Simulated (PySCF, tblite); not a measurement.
# C₄H₈B₂F₂S₂: geometry, infrared bands and NMR shifts

What infrared bands and NMR shifts should C₄H₈B₂F₂S₂ (`CB1SCC(B(F)F)CS1`) show?

The runs use tblite 0.8.0 and PySCF 2.14.0, with density-fitted response routines of our own; the level of theory stands in each step. All values are computed, except where a source is named. Atoms count from 0, in the outputs and in this text.

**1. The starting structure**

18 atoms, charge 0, multiplicity 1; geometry from: force field or distance geometry start.

Bonds of the start (Å): C0–B1 1.60, B1–S2 1.87, S2–C3 1.78, C3–C4 1.47, C4–B5 1.61, B5–F6 1.44, B5–F7 1.43, C4–C8 1.46, C8–S9 1.83, S9–B1 1.91, C0–H10 1.11, C0–H11 1.11, C0–H12 1.08, C3–H13 1.13, C3–H14 1.13, C4–H15 1.13, C8–H16 1.12, C8–H17 1.09.

**2. Relaxing the molecule with GFN2-xTB**

The job: settings as JSON, then the geometry in Å.

```
{"job": {"kind": "relax", "xc": "GFN2-xTB", "basis": "xTB"}, "charge": 0, "multiplicity": 1}
C      3.492700    -0.215800     0.137900
B      1.899200    -0.252700     0.054500
S      0.977900     0.029600    -1.553600
C     -0.781700    -0.180000    -1.363800
C     -1.375900    -0.627300    -0.096800
B     -2.873200    -0.037300    -0.041000
F     -3.427800     0.132400     1.275000
F     -3.687900     0.140600    -1.199600
C     -0.766200    -0.382100     1.209400
S      0.872300    -1.182200     1.369700
H      3.918700     0.714900    -0.294100
H      3.762000    -0.181300     1.218000
H      3.889700    -1.134500    -0.275500
H     -1.089600    -0.915400    -2.166500
H     -1.275200     0.790100    -1.666100
H     -1.551300    -1.738500    -0.172100
H     -1.371800    -0.867400     2.019000
H     -0.620800     0.648500     1.534000
```

On the command line:

```bash
> OMP_NUM_THREADS=1 python probes_run.py task.json out
```

This one command runs all jobs of the session in turn.

What it wrote:

```text
step      E/eV     max force
  0    -847.51206    3.567
  1    -848.26437    2.125
  2    -848.52328    1.741
  3    -848.60208    0.823
  4    -848.69101    0.714
  5    -848.72448    0.728
  6    -848.76088    0.369
  7    -848.77687    0.353
  8    -848.79252    0.272
  9    -848.80363    0.248
 10    -848.81174    0.196
 11    -848.81757    0.169
 12    -848.82307    0.178
 13    -848.82888    0.219
 14    -848.83524    0.225
 15    -848.84165    0.218
 16    -848.84770    0.232
 17    -848.85286    0.183
 18    -848.85680    0.133
 19    -848.86016    0.138
 20    -848.86392    0.192
 21    -848.86841    0.219
 22    -848.87317    0.185
 23    -848.87778    0.182
 24    -848.88201    0.152
 25    -848.88616    0.190
 26    -848.89071    0.209
 27    -848.89557    0.163
 28    -848.90065    0.192
 29    -848.90611    0.216
 30    -848.91159    0.207
 31    -848.91677    0.165
 32    -848.92200    0.176
 33    -848.92750    0.182
 34    -848.93301    0.182
 35    -848.93832    0.168
 36    -848.94363    0.203
 37    -848.94991    0.194
 38    -848.95738    0.233
 39    -848.96441    0.203
 40    -848.97000    0.188
 41    -848.97499    0.192
 42    -848.98001    0.206
 43    -848.98487    0.198
 44    -848.98852    0.211
 45    -848.99260    0.145
 46    -848.99622    0.119
 47    -848.99941    0.177
 48    -849.00270    0.163
 49    -849.00609    0.167
 50    -849.01028    0.169
 51    -849.01483    0.168
 52    -849.01986    0.211
 53    -849.02486    0.176
 54    -849.02960    0.186
 55    -849.03389    0.143
 56    -849.03887    0.156
 57    -849.04471    0.182
 58    -849.05069    0.180
 59    -849.05413    0.142
 60    -849.05683    0.113
 61    -849.05859    0.089
 62    -849.06106    0.089
 63    -849.06195    0.083
 64    -849.06328    0.064
 65    -849.06421    0.068
 66    -849.06515    0.067
 67    -849.06594    0.092
 68    -849.06673    0.098
 69    -849.06769    0.074
 70    -849.06857    0.064
 71    -849.06943    0.058
 72    -849.07021    0.069
 73    -849.07116    0.069
 74    -849.07235    0.075
 75    -849.07370    0.103
 76    -849.07475    0.073
 77    -849.07581    0.105
 78    -849.07671    0.080
 79    -849.07769    0.064
 80    -849.07812    0.053
 81    -849.07865    0.051
 82    -849.07894    0.031
 83    -849.07913    0.022
 84    -849.07924    0.020
 85    -849.07933    0.020
 86    -849.07941    0.018
 87    -849.07947    0.016
 88    -849.07950    0.012
 89    -849.07952    0.010
 90    -849.07955    0.012
 91    -849.07958    0.018
 92    -849.07962    0.020
 93    -849.07966    0.013
 94    -849.07968    0.010
```

The steps of the relaxation: (not every step is listed)

```tsv
step	energy from step 0 (eV)	largest force (eV/Å)
0	0.0000	3.5667
1	-0.7523	2.1250
2	-1.0112	1.7412
3	-1.0900	0.8227
4	-1.1789	0.7137
5	-1.2124	0.7279
6	-1.2488	0.3693
7	-1.2648	0.3526
8	-1.2805	0.2722
16	-1.3356	0.2315
24	-1.3700	0.1523
32	-1.4099	0.1758
40	-1.4579	0.1882
48	-1.4906	0.1630
56	-1.5268	0.1565
64	-1.5512	0.0642
72	-1.5581	0.0685
80	-1.5661	0.0532
88	-1.5674	0.0124
89	-1.5675	0.0102
90	-1.5675	0.0122
91	-1.5675	0.0177
92	-1.5676	0.0197
93	-1.5676	0.0130
94	-1.5676	0.0097
```

Distances of close pairs at the start and the end, largest changes first:

```tsv
bond	before (Å)	after (Å)	change (Å)
B5–F6	1.438	1.313	-0.125
B1–S9	1.910	1.788	-0.122
B5–F7	1.427	1.314	-0.114
B1–S2	1.875	1.791	-0.084
C4–C8	1.462	1.527	+0.065
C3–C4	1.469	1.529	+0.059
S2–C3	1.782	1.840	+0.057
C3–H13	1.131	1.089	-0.042
```

The next job starts from the end point, and lists it.

**3. Vibrational analysis with GFN2-xTB**

The job: settings as JSON, then the geometry in Å.

```
{"job": {"kind": "ir", "xc": "GFN2-xTB", "basis": "xTB"}, "charge": 0, "multiplicity": 1}
C      3.358021    -0.570151     0.071520
B      1.799278    -0.284113     0.051710
S      1.040223    -0.026740    -1.549938
C     -0.754403     0.232310    -1.239318
C     -1.309404    -0.560181    -0.055966
B     -2.900200    -0.655464    -0.117022
F     -3.657079    -0.697753     0.955561
F     -3.562361    -0.730334    -1.249138
C     -0.824016     0.009983     1.275152
S      0.955120    -0.298579     1.627762
H      3.911495     0.157319    -0.519867
H      3.769118    -0.565645     1.078728
H      3.578793    -1.544797    -0.363681
H     -1.237902    -0.069245    -2.167535
H     -0.909053     1.302089    -1.095755
H     -0.934107    -1.592285    -0.139198
H     -1.349812    -0.452991     2.109099
H     -0.982470     1.088135     1.316231
```

What it wrote:

```text
mode    cm-1     km/mol
  1     -20.7      1.10
  2      11.4      0.00
  3      64.2      0.46
  4      70.6      1.02
  5     125.2      0.75
  6     136.4     12.31
  7     217.1      2.18
  8     218.9      2.48
  9     308.2      0.16
 10     321.9     15.62
 11     335.4      1.27
 12     362.5      5.14
 13     376.1      4.47
 14     485.3     26.66
 15     494.0      1.46
 16     544.1     41.98
 17     719.7      3.71
 18     726.6      4.38
 19     765.7     42.14
 20     793.5     46.06
 21     829.0      3.32
 22     855.5     47.08
 23     884.2      5.56
 24    1004.7    153.03
 25    1011.0      3.46
 26    1035.6     90.78
 27    1085.5      0.64
 28    1106.9      1.94
 29    1145.1     27.96
 30    1214.5     52.00
 31    1237.8      0.97
 32    1255.1    246.34
 33    1275.0     38.56
 34    1282.4    224.91
 35    1301.2    314.45
 36    1396.9     27.36
 37    1440.9      2.32
 38    1455.7      4.76
 39    1482.0      2.97
 40    1483.9      1.33
 41    2874.7      8.16
 42    2979.9      0.01
 43    2983.5     21.64
 44    3002.0     13.56
 45    3008.4      1.30
 46    3009.1      5.51
 47    3023.8     20.05
 48    3036.6      9.71
```

The strongest bands and the atoms that carry them (share of the mass-weighted mode):

```tsv
cm⁻¹	km/mol	atoms
794	46.1	C4 38 %, H15 12 %, B5 11 %
856	47.1	H12 36 %, H10 24 %, C0 18 %, B1 12 %
1005	153.0	B1 44 %, H11 18 %, C0 13 %, H10 13 %
1036	90.8	B1 67 %, C0 23 %
1214	52.0	H13 18 %, H16 17 %, H15 17 %, H14 13 %
1255	246.3	B5 48 %, H17 12 %
1282	224.9	C4 17 %, B5 16 %, H13 16 %, H16 14 %
1301	314.4	B5 61 %, F7 11 %
```

**4. Nuclear shieldings: PBE0/pcSseg-1**

The job, as its differences from that of step 3:

```diff
@@ -1,2 +1,2 @@
-{"job": {"kind": "ir", "xc": "GFN2-xTB", "basis": "xTB"}, "charge": 0, "multiplicity": 1}
+{"job": {"kind": "nmr", "xc": "PBE0", "basis": "pcSseg-1"}, "charge": 0, "multiplicity": 1}
 C      3.358021    -0.570151     0.071520
```

Level: GIAO PBE0/pcSseg-1 NMR shielding, non-relativistic, gas phase.

What it wrote:

```text
coarse grid: 16896 points
cycle   1  E = -1202.2628057496  dE =  1.242e+00  |g| = 6.724e-01  |ddm| = 3.924e+00
cycle   2  E = -1202.2154779838  dE =  4.733e-02  |g| = 9.064e-01  |ddm| = 1.041e+00
cycle   3  E = -1202.3477833116  dE = -1.323e-01  |g| = 7.481e-02  |ddm| = 5.601e-01
cycle   4  E = -1202.3488430014  dE = -1.060e-03  |g| = 3.177e-02  |ddm| = 8.478e-02
cycle   5  E = -1202.3490703147  dE = -2.273e-04  |g| = 7.913e-03  |ddm| = 3.435e-02
cycle   6  E = -1202.3490864792  dE = -1.616e-05  |g| = 2.775e-03  |ddm| = 1.384e-02
cycle   7  E = -1202.3490882519  dE = -1.773e-06  |g| = 6.624e-04  |ddm| = 3.133e-03
final grid: 156928 points
cycle   8  E = -1202.4187873785  dE = -7.325e-05  |g| = 1.093e-02  |ddm| = 3.799e-02
cycle   9  E = -1202.4187681092  dE =  1.927e-05  |g| = 1.388e-02  |ddm| = 2.220e-02
cycle  10  E = -1202.4188167520  dE = -4.864e-05  |g| = 9.286e-04  |ddm| = 1.355e-02
cycle  11  E = -1202.4188169413  dE = -1.892e-07  |g| = 2.744e-04  |ddm| = 1.201e-03
cycle  12  E = -1202.4188169563  dE = -1.503e-08  |g| = 7.293e-05  |ddm| = 2.300e-04
cycle  13  E = -1202.4188169572  dE = -8.795e-10  |g| = 2.363e-05  |ddm| = 7.620e-05
converged SCF energy = -1202.4188169572

GIAO shielding tensors (ppm)
atom      isotropic    diamagn.    paramagn.     s11        s22        s33       span
  0 C      178.215     249.301     -71.086    163.029    178.998    192.618     29.589
  1 B       40.018     192.232    -152.213     -6.517      7.415    119.157    125.674
  2 S      447.260    1058.250    -610.990    306.812    473.995    560.974    254.162
  3 C      153.885     251.613     -97.728    144.563    154.472    162.621     18.058
  4 C      158.826     254.359     -95.533    142.858    155.130    178.489     35.630
  5 B       73.374     193.988    -120.614     52.098     78.307     89.716     37.618
  6 F      242.150     467.234    -225.084     60.028    286.243    380.178    320.149
  7 F      242.988     467.325    -224.337     61.201    287.907    379.858    318.657
  8 C      153.381     251.593     -98.212    143.214    155.737    161.190     17.976
  9 S      444.547    1058.155    -613.607    301.622    474.462    557.558    255.936
 10 H       30.809      28.188       2.620     26.052     29.168     37.206     11.153
 11 H       30.869      28.573       2.297     25.996     30.191     36.421     10.425
 12 H       30.847      28.024       2.823     26.602     28.620     37.320     10.718
 13 H       28.658      31.916      -3.257     21.667     28.908     35.401     13.734
 14 H       29.119      32.347      -3.227     24.075     28.436     34.847     10.772
 15 H       30.270      32.415      -2.145     27.525     29.162     34.124      6.600
 16 H       28.680      31.846      -3.166     21.646     28.990     35.404     13.758
 17 H       29.088      32.284      -3.197     24.090     28.414     34.759     10.668
```

It took 98 s on 1 thread of Arm Neoverse N1, shared host; peak memory 1.1 GiB.

The references, computed at this level on geometries of the same kind, shield at (ppm): ¹H TMS 31.72, ¹³C TMS 186.9, ¹⁹F CFCl3 170.9, ¹¹B BF3·OEt2 100.1, ³³S CS2 504. Their shielding less the atom's gives the shift. The references are single molecules in the gas phase, so shifts against H2O, NH3, PH3, H3PO4 or CFCl3 are not on the usual liquid scales and can be off by tens of ppm. Atoms listed in one row are averaged.

```tsv
atoms	environment	σ (ppm)	δ (ppm)	δ scaled to CDCl3
C3, C8	sp3 CH2 bonded to S	153.6	33.3	26.2
C4	sp3 CH bonded to B	158.8	28.1	25.5
C0	methyl carbon bonded to B	178.2	8.7	6.6
H13, H16	hydrogen on an sp3 CH2 bonded to S	28.67	3.05	2.98
H14, H17	hydrogen on an sp3 CH2 bonded to S	29.10	2.61	2.57
H15	hydrogen on an sp3 CH bonded to B	30.27	1.45	1.47
H10, H11, H12	hydrogen on a methyl carbon bonded to B	30.84	0.88	0.93
B1	boron bonded to C, 2 S, in a 6-membered ring	40.0	60.0	–
B5	boron bonded to C, 2 F	73.4	26.7	–
S2, S9	sulfur bonded to C, B, in a 6-membered ring	446	58	–
F6, F7	fluorine bonded to B	242.6	-71.6	–
```

The scaled column applies a straight-line fit of computed shieldings to shifts measured in CDCl3, with any fitted terms for Cl, Br or S neighbours, and one for carbons that bear F (root-mean-square error 0.16 ppm for H, 1.9 ppm for C).

Charges from the same density, by scheme (e):

```tsv
atoms	Mulliken	IAO	Hirshfeld	ESP fit
C0	-0.51	-0.56	-0.20	-0.68
B1	0.31	-0.09	0.08	0.40
S2, S9	-0.12	0.09	-0.03	-0.26
C3, C8	-0.27	-0.33	-0.07	-0.17
C4	-0.52	-0.30	-0.10	-0.28
B5	0.80	0.74	0.33	0.74
F6, F7	-0.28	-0.31	-0.13	-0.30
```

Mayer bond orders: C0–B1 1.04, B1–S2 1.18, S2–C3 0.98, C3–C4 1.00, C4–B5 0.92, B5–F6 1.13, B5–F7 1.13, C4–C8 0.99, C8–S9 0.98, S9–B1 1.19.

Ring of atoms B1, S2, C3, C4, C8, S9: NICS(0) -2.3, NICS(1) -2.1, NICS(1)zz 4.4 ppm (means of both faces).

Orbitals, density, ELF and potential are computed afterwards from the orbital file.

Frontier orbitals at PBE0/pcSseg-1, with the share of their density that lies nearest to each atom:

```tsv
orbital	energy (eV)	lies on
HOMO	-7.04	S2, S9 about 43 % each
LUMO	-0.53	B5 38 %; F6, F7 about 9 % each; H15 9 %
```

ELF in a plane through or near 8 of the atoms.

Ten even steps from '0' (0.00) to '9' (1.00):
```
0000000000000000000000000000
0000000000000000000000000000
0000000000121000000000000000
0000000002564100651000000000
0000000006898305997000000000
0000131006988617996023100000
0002999304532757981278630000
0004999703622764630386852000
0002899744886447853377862000
0000262192142016249114200000
0000351192243016349113100000
0001466444886447853378741000
0000354103723765630388851000
0000011004611756980278630000
0000000006988517996023100000
0000000006898404997000000000
0000000002564100551000000000
0000000000121000000000000000
0000000000000000000000000000
0000000000000000000000000000
```
The map spans 13.0 Å across and 9.5 Å up, centred on the molecule. Atoms in the plane (x, y in Å): C0 (-3.4, 0.0), B1 (-1.8, 0.0), C4 (1.3, 0.0), B5 (2.9, 0.0), F6 (3.6, 1.1), H11 (-3.8, 1.0), H13 (1.3, -2.1), H16 (1.3, 2.2).

On the surface of density 0.002 e/bohr³ the electrostatic potential runs from -0.70 V near S2 to 2.05 V near B5.

**5. Outcome**

| quantity | value |
| --- | --- |
| strongest single infrared mode (GFN2-xTB) | 1301 cm⁻¹, 314 km/mol |
| zero-point energy (GFN2-xTB) | 78.3 kcal/mol |
| ¹³C shifts against TMS (PBE0/pcSseg-1, means over atoms taken as alike) | 33.3, 28.1, 8.7 ppm |
| ¹H shifts against TMS (PBE0/pcSseg-1, means over atoms taken as alike) | 3.05, 2.61, 1.45, 0.88 ppm |
| ¹¹B shifts against BF3·OEt2 (PBE0/pcSseg-1) | 60.0, 26.7 ppm |
| ³³S shifts against CS2 (PBE0/pcSseg-1, means over atoms taken as alike) | 58 ppm |
| ¹⁹F shifts against CFCl3 (PBE0/pcSseg-1, means over atoms taken as alike) | -71.6 ppm |
| surface potential, least and greatest | -0.70 V and 2.05 V |

What this shows: The optimisation took 94 steps and gained 1.568 eV; among the close pairs (by a distance rule), B5–F6 changed most, from 1.438 to 1.313 Å. The lowest mode is imaginary (21i cm⁻¹), so the xTB geometry is not a minimum. The strongest single mode, at 1301 cm⁻¹, moves mainly B5. Unscaled tight-binding wavenumbers are off by several per cent, some by more. Its intensities can rank the bands wrongly. At PBE0/pcSseg-1: The widest tensor belongs to F6, F7: span 319 ppm, with a paramagnetic part of -225 ppm. By nearest atom (PBE0/pcSseg-1), the HOMO sits on S2, S9 about 43 % each and the LUMO on B5 38 %; F6, F7 about 9 % each.
